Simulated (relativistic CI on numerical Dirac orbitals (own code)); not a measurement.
# Cn LVII (Cn⁵⁶⁺): levels and lines

Aim: the low levels of Cn⁵⁶⁺, their labels and the strongest lines; further runs change one setting each.

Program: relativistic CI on numerical Dirac orbitals (own code) version 2. Level of theory: Dirac-Coulomb-Breit CI, KLI orbitals optimised for each configuration, model QED (radiative potential, 1s self-energy scaled to tabulated hydrogen-like ionisation energies). These are calculated values, not measurements, unless marked.

**1. The system**

```
ion                       : Cn⁵⁶⁺ (Cn LVII)
nuclear charge            : 112
electrons                 : 56
isotope                   : A = 285
first configuration typed : [Kr] 4d10 4f10
```

Outer shells as boxes (Hund's rule):

first configuration typed
```
[Kr] core
4d [↑↓][↑↓][↑↓][↑↓][↑↓]
4f [↑↓][↑↓][↑↓][↑ ][↑ ][↑ ][↑ ]
```

**2. The main run**

Settings of the run:

```ini
atom Cn  Z=112  charge=56  electrons=56
nucleus A=285  rms_radius_fm=6.0716
hamiltonian dirac-coulomb  breit=on  qed=on  c_scale=1
orbitals kli  potential=per-configuration
slater_scale 1
correlation none
mixing on
configurations
  [Kr] 4d10 4f10
  [Kr] 4d9 4f11
  [Kr] 4d8 4f12
  [Kr] 4d10 4f9 5s
  [Ar] 3d10 4s2 4p5 4d10 4f11
  [Kr] 4d10 4f8 5s2
  [Ar] 3d10 4s2 4p4 4d10 4f12
  [Ar] 3d10 4s 4p6 4d10 4f11
  [Ar] 3d10 4s2 4p5 4d9 4f12
  [Ar] 3d10 4p6 4d10 4f12
  [Ar] 3d10 4s 4p6 4d9 4f12
end
```

From the run's result record (rounded, not every field):

```text
{
  "status": "converged",
  "levels [i, E_cm, J2, conf, term, w_term, jj, w_jj, g, tau_s, breit_cm, qed_cm]": [
    [0, 0, 16, "4s2 4p6 4d10 4f10", "5I", 0.4758, "4f7/2^4", 0.9796, 1.159, "-", 0, 0],
    [1, 66732.662, 10, "4s2 4p6 4d10 4f10", "3G", 0.4705, "4f7/2^4", 0.9838, 1.156, "-", 6815, -7.971],
    [2, 75916.999, 4, "4s2 4p6 4d10 4f10", "3D", 0.2882, "4f7/2^4", 0.9937, 1.159, "-", 1.027e+04, -19.55],
    [3, 116833.74, 12, "4s2 4p6 4d10 4f10", "3H", 0.4773, "4f7/2^4", 0.9494, 1.155, 0.02945, 6231, 32.84],
    [4, 132580.38, 8, "4s2 4p6 4d10 4f10", "3F", 0.4955, "4f7/2^4", 0.9601, 1.172, 0.9788, 9474, 19.33],
    [5, 139882.6, 8, "4s2 4p6 4d10 4f10", "3F", 0.3779, "4f7/2^4", 0.9677, 1.128, 0.07651, 9346, 7.567],
    [6, 196971.79, 4, "4s2 4p6 4d10 4f10", "1D", 0.2832, "4f7/2^4", 0.9386, 1.148, 0.00752, 1.225e+04, 40.72],
    [7, 301469.83, 0, "4s2 4p6 4d10 4f10", "3P", 0.551, "4f7/2^4", 0.9089, "-", 0.1647, 1.542e+04, 84.29],
    [8, 303064.83, 14, "4s2 4p6 4d10 4f10", "5I", 0.7082, "4f5/2^5 4f7/2^5", 0.9839, 1.12, 1.064e-06, -5751, 1026],
    [9, 337047.28, 16, "4s2 4p6 4d10 4f10", "5I", 0.4012, "4f5/2^5 4f7/2^5", 0.966, 1.092, 1.756e-06, -9322, 1004],
    [10, 366842.8, 10, "4s2 4p6 4d10 4f10", "5F", 0.3705, "4f5/2^5 4f7/2^5", 0.977, 1.135, 1.624e-06, -1212, 1031],
    [11, 368707.57, 8, "4s2 4p6 4d10 4f10", "3G", 0.3888, "4f5/2^5 4f7/2^5", 0.9892, 1.058, 1.238e-06, -148.8, 1016],
    [12, 375517.22, 12, "4s2 4p6 4d10 4f10", "5G", 0.3717, "4f5/2^5 4f7/2^5", 0.9623, 1.187, 3.44e-06, -3754, 1030],
    [13, 380376.47, 18, "4s2 4p6 4d10 4f10", "3L", 0.7859, "4f5/2^5 4f7/2^5", 0.9989, 1.08, 1.327e-05, -1.365e+04, 1011],
    [14, 381745.71, 6, "4s2 4p6 4d10 4f10", "5F", 0.3816, "4f5/2^5 4f7/2^5", 0.9907, 1.214, 2.073e-06, 1028, 1016],
    [15, 381851.38, 2, "4s2 4p6 4d10 4f10", "3D", 0.5366, "4f5/2^5 4f7/2^5", 0.9956, 0.5914, 1.555e-06, 2271, 1009],
    [16, 384286.22, 4, "4s2 4p6 4d10 4f10", "5S", 0.3581, "4f5/2^5 4f7/2^5", 0.9846, 1.347, 1.852e-06, 2049, 1011],
    [17, 407415.27, 14, "4s2 4p6 4d10 4f10", "3I", 0.5147, "4f5/2^5 4f7/2^5", 0.9825, 1.058, 1.078e-05, -8205, 1026],
    [18, 407530.11, 10, "4s2 4p6 4d10 4f10", "5G", 0.4729, "4f5/2^5 4f7/2^5", 0.9593, 1.223, 1.625e-06, -551.2, 1047],
    [19, 413875.81, 20, "4s2 4p6 4d10 4f10", "3M", 0.8046, "4f5/2^5 4f7/2^5", 0.9886, 1.07, 0.00615, -1.77e+04, 1022],
    [20, 421188.11, 8, "4s2 4p6 4d10 4f10", "5D", 0.2944, "4f5/2^5 4f7/2^5", 0.9674, 1.124, 2.74e-06, -527.7, 1021],
    [21, 421945.3, 6, "4s2 4p6 4d10 4f10", "3F", 0.4508, "4f5/2^5 4f7/2^5", 0.9818, 1.024, 1.455e-06, 1504, 1025],
    [22, 438934.33, 12, "4s2 4p6 4d10 4f10", "1I", 0.3338, "4f5/2^5 4f7/2^5", 0.9803, 1.026, 1.011e-05, -5807, 1025],
    [23, 445050.53, 10, "4s2 4p6 4d10 4f10", "3G", 0.3176, "4f5/2^5 4f7/2^5", 0.9729, 1.031, 4.352e-06, -2796, 1016],
    [24, 456727.52, 6, "4s2 4p6 4d10 4f10", "5D", 0.4108, "4f5/2^5 4f7/2^5", 0.976, 1.261, 1.77e-06, 3134, 1029],
    [25, 457357.85, 8, "4s2 4p6 4d10 4f10", "3H", 0.3448, "4f5/2^5 4f7/2^5", 0.985, 1.012, 4.137e-06, -1421, 1005],
    [26, 457443.21, 12, "4s2 4p6 4d10 4f10", "3H", 0.2679, "4f5/2^5 4f7/2^5", 0.945, 1.066, 3.232e-06, -3371, 997.7],
    [27, 458874.72, 4, "4s2 4p6 4d10 4f10", "1D", 0.354, "4f5/2^5 4f7/2^5", 0.9545, 1.03, 1.273e-05, 1143, 992.2],
    [28, 472301.37, 16, "4s2 4p6 4d10 4f10", "3K", 0.4149, "4f5/2^5 4f7/2^5", 0.9714, 1.041, 0.0001895, -1.101e+04, 1036],
    [29, 494015.82, 14, "4s2 4p6 4d10 4f10", "3I", 0.3375, "4f5/2^5 4f7/2^5", 0.9752, 1.046, 1.481e-05, -7755, 1033],
    [30, 506715.03, 2, "4s2 4p6 4d10 4f10", "5D", 0.4466, "4f5/2^5 4f7/2^5", 0.9603, 1.342, 1.576e-06, 5443, 1052],
    [31, 507128.37, 4, "4s2 4p6 4d10 4f10", "3F", 0.5377, "4f5/2^5 4f7/2^5", 0.9603, 0.914, 3.038e-06, 1511, 1040],
    [32, 507852.64, 8, "4s2 4p6 4d10 4f10", "1G", 0.3116, "4f5/2^5 4f7/2^5", 0.9426, 0.9952, 3.153e-06, -703.7, 1014],
    [33, 513984.27, 6, "4s2 4p6 4d10 4f10", "3G", 0.3729, "4f5/2^5 4f7/2^5", 0.9611, 0.9462, 1.365e-05, -803, 1042],
    [34, 526887.87, 10, "4s2 4p6 4d10 4f10", "3H", 0.4357, "4f5/2^5 4f7/2^5", 0.9695, 1.042, 3.681e-06, -2467, 1033],
    [35, 599525.23, 8, "4s2 4p6 4d10 4f10", "3G", 0.4631, "4f5/2^5 4f7/2^5", 0.9225, 1.047, 9.039e-06, 612.2, 1044],
    [36, 608478.75, 12, "4s2 4p6 4d10 4f10", "1I", 0.3877, "4f5/2^5 4f7/2^5", 0.9582, 1.015, 4.362e-05, -3747, 1051],
    [37, 616525.17, 6, "4s2 4p6 4d10 4f10", "3F", 0.5221, "4f5/2^5 4f7/2^5", 0.9839, 1.047, 3.274e-06, 3107, 1024],
    [38, 622298.7, 0, "4s2 4p6 4d10 4f10", "3P", 0.9215, "4f5/2^5 4f7/2^5", 0.7536, "-", 1.827e-05, 1480, 1120],
    [39, 632886.24, 12, "4s2 4p6 4d10 4f10", "5I", 0.6483, "4f5/2^4 4f7/2^6", 0.9734, 1.075, 5.9e-07, -1.171e+04, 2027],
    [40, 637246.77, 4, "4s2 4p6 4d10 4f10", "3D", 0.4272, "4f5/2^5 4f7/2^5", 0.8769, 1.091, 1.024e-05, 2492, 1092],
    [41, 644574.55, 2, "4s2 4p6 4d10 4f10", "3P", 0.545, "4f5/2^5 4f7/2^5", 0.9158, 1.103, 3.471e-06, 5074, 1095],
    [42, 648311.78, 10, "4s2 4p6 4d10 4f10", "3H", 0.4835, "4f5/2^5 4f7/2^5", 0.9494, 1.014, 7.329e-06, -983.5, 1057],
    [43, 672807.42, 10, "4s2 4p6 4d10 4f10", "5I", 0.3381, "4f5/2^4 4f7/2^6", 0.9436, 1.1, 8.452e-07, -9775, 2023],
    [44, 679477.76, 14, "4s2 4p6 4d10 4f10", "3K", 0.2736, "4f5/2^4 4f7/2^6", 0.9602, 1.041, 9.42e-07, -1.583e+04, 2008],
    "... 155 more rows left out ..."
  ],
  "lines, the strongest and those to the lowest levels [upper, lower, type, S_au, A_per_s, branching]": [
    [8, 0, "M1", 18.2, 9.111e+05, 0.9699],
    [9, 0, "M1", 9.37, 5.693e+05, 0.9996],
    [10, 1, "M1", 5.586, 3.703e+05, 0.6012],
    [11, 1, "M1", 8.9, 7.345e+05, 0.9091],
    [12, 1, "M1", 2.959, 1.808e+05, 0.6219],
    [13, 0, "M1", 0.9573, 7.48e+04, 0.9924],
    [14, 2, "M1", 2.929, 3.229e+05, 0.6692],
    [15, 2, "M1", 2.413, 6.212e+05, 0.9657],
    [16, 2, "M1", 3.17, 5.014e+05, 0.9285],
    [17, 0, "M1", 0.445, 5.412e+04, 0.5834],
    [18, 1, "M1", 0.1815, 1.761e+04, 0.02863],
    [21, 2, "M1", 0.1928, 3.079e+04, 0.0448],
    [22, 1, "M1", 0.2243, 2.4e+04, 0.2426],
    [23, 1, "M1", 0.9784, 1.299e+05, 0.5653],
    [25, 1, "M1", 0.176, 3.144e+04, 0.13],
    [27, 2, "M1", 0.02712, 8218, 0.1046],
    [28, 0, "M1", 0.008183, 1368, 0.2592],
    [123, 0, "E1", 0.5229, 4.513e+12, 0.9886],
    [127, 2, "E1", 0.1351, 2.715e+12, 0.8867],
    [134, 4, "E1", 0.1217, 1.923e+12, 0.8257],
    [138, 2, "E1", 0.1023, 5.164e+12, 0.9803],
    [140, 1, "E1", 0.1377, 1.914e+12, 0.808],
    [142, 1, "E1", 0.1235, 1.733e+12, 0.5278],
    [142, 4, "E1", 0.111, 1.486e+12, 0.4525],
    [143, 1, "E1", 0.2247, 3.872e+12, 0.6851],
    [144, 3, "E1", 0.3787, 4.37e+12, 0.9379],
    [147, 0, "E1", 0.7757, 8.627e+12, 0.9552],
    [149, 6, "E1", 0.1223, 3.561e+12, 0.6523],
    [155, 1, "E1", 0.1587, 2.872e+12, 0.4344],
    [155, 5, "E1", 0.1509, 2.595e+12, 0.3924],
    [160, 4, "E1", 0.1619, 3.646e+12, 0.6147],
    [165, 9, "E1", 0.1623, 1.312e+12, 0.7294],
    [167, 8, "E1", 0.121, 1.138e+12, 0.6809],
    [173, 3, "E1", 0.4875, 7.209e+12, 0.8984],
    [177, 13, "E1", 0.1399, 1.001e+12, 0.7186],
    [185, 5, "E1", 0.09939, 2.314e+12, 0.3952]
  ],
  "n_levels_all": 2989,
  "total_energy [Ha]": -45069.663818,
  "configurations [conf, odd, states, E_av_cm, breit_Ha, qed_Ha, corr_Ha]": [
    ["4s2 4p6 4d10 4f10", 0, 1001, 693414, 77.95, 56.71, "-"],
    ["4s2 4p6 4d9 4f11", 1, 3640, 5.09959e+06, 77.85, 56.71, "-"],
    ["4s2 4p6 4d8 4f12", 0, 4095, 9.54102e+06, 77.75, 56.7, "-"],
    ["4s2 4p6 4d10 4f9 5s", 1, 4004, 4.94483e+06, 78.03, 56.82, "-"],
    ["4s2 4p5 4d10 4f11", 0, 2184, 1.09233e+07, 77.66, 56.65, "-"],
    ["4s2 4p6 4d10 4f8 5s2", 0, 3003, 9.34267e+06, 78.11, 56.93, "-"],
    ["4s2 4p4 4d10 4f12", 0, 1365, 2.11652e+07, 77.38, 56.58, "-"],
    ["4s 4p6 4d10 4f11", 1, 728, 1.71983e+07, 77.66, 56.45, "-"],
    ["4s2 4p5 4d9 4f12", 1, 5460, 1.53313e+07, 77.56, 56.64, "-"],
    ["4p6 4d10 4f12", 0, 91, 3.37443e+07, 77.38, 56.19, "-"],
    ["4s 4p6 4d9 4f12", 0, 1820, 2.16075e+07, 77.56, 56.44, "-"]
  ],
  "radial 4s2 4p6 4d10 4f10 [Ha, bohr]": {"<r^-3>(4f)": 201.86, "<r^1>(4f)": 0.23454, "<r^2>(4f)": 0.062521, "<r^4>(4f)": 0.0061954, "<r^6>(4f)": 0.00089532, "F2(4f,4f)": 2.0643, "F4(4f,4f)": 1.3532, "F6(4f,4f)": 0.9922, "zeta(4f)": 0.41969},
  "radial 4s2 4p6 4d9 4f11 [Ha, bohr]": {"<r^-3>(4d)": 922.4, "<r^1>(4d)": 0.25258, "<r^2>(4d)": 0.073193, "<r^4>(4d)": 0.0079192, "zeta(4d)": 1.9598, "<r^-3>(4f)": 201.43, "<r^1>(4f)": 0.23477, "<r^2>(4f)": 0.062651, "<r^4>(4f)": 0.0062226, "<r^6>(4f)": 0.00090135, "F2(4f,4f)": 2.0618, "F4(4f,4f)": 1.3515, "F6(4f,4f)": 0.99088, "F2(4d,4f)": 1.8105, "F4(4d,4f)": 1.1734, "G1(4d,4f)": 1.8147, "G3(4d,4f)": 1.2611, "G5(4d,4f)": 0.92934, "zeta(4f)": 0.41751},
  "ionisation_energy [eV]": 3412.08
}
```

Wall time 2.3 s (1 thread, shared host).

Lowest levels:

```tsv
level	energy (cm⁻¹)	LS purity (%)	jj purity (%)	radiative lifetime (s)
4f10 [4f7/2^4] J=8	0.0	48	98	-
4f10 [4f7/2^4] J=5	66733	47	98	-
4f10 [4f7/2^4] J=2	75917	29	99	-
4f10 [4f7/2^4] J=6	116834	48	95	0.029
4f10 [4f7/2^4] J=4	132580	50	96	0.98
4f10 [4f7/2^4] J=4 (ii)	139883	38	97	0.077
4f10 [4f7/2^4] J=2 (ii)	196972	28	94	0.0075
4f10 [4f7/2^4] J=0	301470	55	91	0.16
4f10 [4f5/2^5 4f7/2^5] J=7	303065	71	98	1.1e-06
4f10 [4f5/2^5 4f7/2^5] J=8	337047	40	97	1.8e-06
4f10 [4f5/2^5 4f7/2^5] J=5	366843	37	98	1.6e-06
4f10 [4f5/2^5 4f7/2^5] J=4	368708	39	99	1.2e-06
4f10 [4f5/2^5 4f7/2^5] J=6	375517	37	96	3.4e-06
4f10 [4f5/2^5 4f7/2^5] J=9	380376	79	100	1.3e-05
```

Where the configurations lie:

```tsv
configuration	levels among the lowest 60	parity	lowest (cm⁻¹)	highest (cm⁻¹)
4f10	60	even	0.0	748032
```

Strongest E1 lines among the lowest 200 of 2989 levels, by gA:

```tsv
upper	lower	wavelength (nm)	A (1/s)
4d9 4f11 [4d5/2^5 4f7/2^5] J=7° (iii)	4f10 [4f7/2^4] J=8	2.299	8.63e+12
4d9 4f11 [4d5/2^5 4f7/2^5] J=5° (v)	4f10 [4f7/2^4] J=6	2.318	7.21e+12
4d9 4f11 [4d5/2^5 4f7/2^5] J=8° (ii)	4f10 [4f7/2^4] J=8	2.399	4.51e+12
4d9 4f11 [4d5/2^5 4f7/2^5] J=6° (iv)	4f10 [4f7/2^4] J=6	2.381	4.37e+12
4d9 4f11 [4d5/2^5 4f7/2^5] J=4° (iv)	4f10 [4f7/2^4] J=5	2.355	3.87e+12
4d9 4f11 [4d5/2^5 4f7/2^5] J=4° (v)	4f10 [4f7/2^4] J=5	2.317	2.87e+12
4d9 4f11 [4d5/2^5 4f7/2^5] J=3° (iv)	4f10 [4f7/2^4] J=4	2.342	3.65e+12
4d9 4f11 [4d5/2^5 4f7/2^5] J=4° (v)	4f10 [4f7/2^4] J=4 (ii)	2.357	2.59e+12
4d9 4f11 [4d5/2^5 4f5/2^5 4f7/2^6] J=8° (iii)	4f10 [4f5/2^5 4f7/2^5] J=8	2.452	1.31e+12
4d9 4f11 [4d5/2^5 4f7/2^5] J=5° (iii)	4f10 [4f7/2^4] J=5	2.366	1.91e+12
```

[end of part 1 of 2]
